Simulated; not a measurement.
# LiBr: the cost of one run

Computed with an electronic-structure code (DFT PBE, scalar-relativistic, plane waves, PAW, unless a step's input says otherwise).

1 further run of the same task is left out (it didn't finish).

## Step 1: The starting structure

The structure is orthorhombic, space group Pnma (No. 62). The conventional cell has a = 6.947 Å, b = 4.313 Å, c = 7.296 Å, α = 90.00°, β = 90.00°, γ = 90.00°. Li (site symmetry m) has 4 Br at 2.52 to 2.59 Å as nearest neighbours. Br (site symmetry m) has 4 Li at 2.52 to 2.59 Å as nearest neighbours.

Coordinates:

```cif
data_structure
_symmetry_space_group_name_H-M 'P 1'
_symmetry_Int_Tables_number 1
_cell_length_a 6.9468
_cell_length_b 4.3126
_cell_length_c 7.2960
_cell_angle_alpha 90.000
_cell_angle_beta 90.000
_cell_angle_gamma 90.000
_cell_volume 218.58
loop_
_atom_site_label
_atom_site_type_symbol
_atom_site_fract_x
_atom_site_fract_y
_atom_site_fract_z
_atom_site_occupancy
Li1 Li 0.15462 0.25000 0.59537 1
Li2 Li 0.34538 0.75000 0.09537 1
Li3 Li 0.65462 0.25000 0.90463 1
Li4 Li 0.84538 0.75000 0.40463 1
Br1 Br 0.78154 0.25000 0.58052 1
Br2 Br 0.71846 0.75000 0.08052 1
Br3 Br 0.28154 0.25000 0.91948 1
Br4 Br 0.21846 0.75000 0.41948 1
```

It is the end of an earlier relaxation with the same method, from a generated guess; it is a trial structure. At a tolerance of 0.02 Å it has space group Pnma (No. 62); it has 27.32 Å³/atom, an uncorrected energy of -1.56 eV/atom over the elements.

## Step 2: Bands, states and charges

Contents of input.yaml:

```yaml
crystal:
  lattice:
    - [6.9467608803, 0.0, 0.0]
    - [0.0, 4.3126446372, 0.0]
    - [0.0, 0.0, 7.2960109564]
  atoms:
    - { symbol: Li, position: [0.1546185996, 0.25, 0.5953651309] }
    - { symbol: Li, position: [0.3453814004, 0.75, 0.0953651309] }
    - { symbol: Li, position: [0.6546185996, 0.25, 0.9046348691] }
    - { symbol: Li, position: [0.8453814004, 0.75, 0.4046348691] }
    - { symbol: Br, position: [0.7815439599, 0.25, 0.5805151494] }
    - { symbol: Br, position: [0.7184560401, 0.75, 0.0805151494] }
    - { symbol: Br, position: [0.2815439599, 0.25, 0.9194848506] }
    - { symbol: Br, position: [0.2184560401, 0.75, 0.4194848506] }
basis:
  ecutwfc: 420
kpoints:
  mp_grid: { grid: [4, 6, 4] }
  band_path:
    path:
      - [[0.0, 0.0, 0.0], [0.5, 0.0, 0.0], [0.5, 0.5, 0.0], [0.0, 0.5, 0.0], [0.0, 0.0, 0.0], [0.0, 0.0, 0.5], [0.5, 0.0, 0.5], [0.5, 0.5, 0.5], [0.0, 0.5, 0.5], [0.0, 0.0, 0.5]]
      - [[0.5, 0.0, 0.0], [0.5, 0.0, 0.5]]
      - [[0.0, 0.5, 0.0], [0.0, 0.5, 0.5]]
      - [[0.5, 0.5, 0.0], [0.5, 0.5, 0.5]]
    npoints: 14
hamiltonian:
  xc: pbe
scf:
  occupations: { method: gaussian, width: 0.02 }
  n_extra_bands: 20
output:
  forces: true
  stress: true
  eigenvalues: true
  populations: true
  dos: { projected: true, de: 0.02, nscf_kmesh: { grid: [6, 9, 6] } }
  bader: true
  write_density: true
  write_potential: true
  elf: true
  volumetric_format: npy
```

Launch:

```sh
> dft run input.yaml --threads 1 --pin off --max-ram 2560MiB --backend cpu --events-out ev --progress --plain --runs-dir out
```

Q: Estimate wall time and peak memory on 1 thread of Arm Neoverse V1, shared host.

About 2.3 min, with a peak of 0.94 GiB.
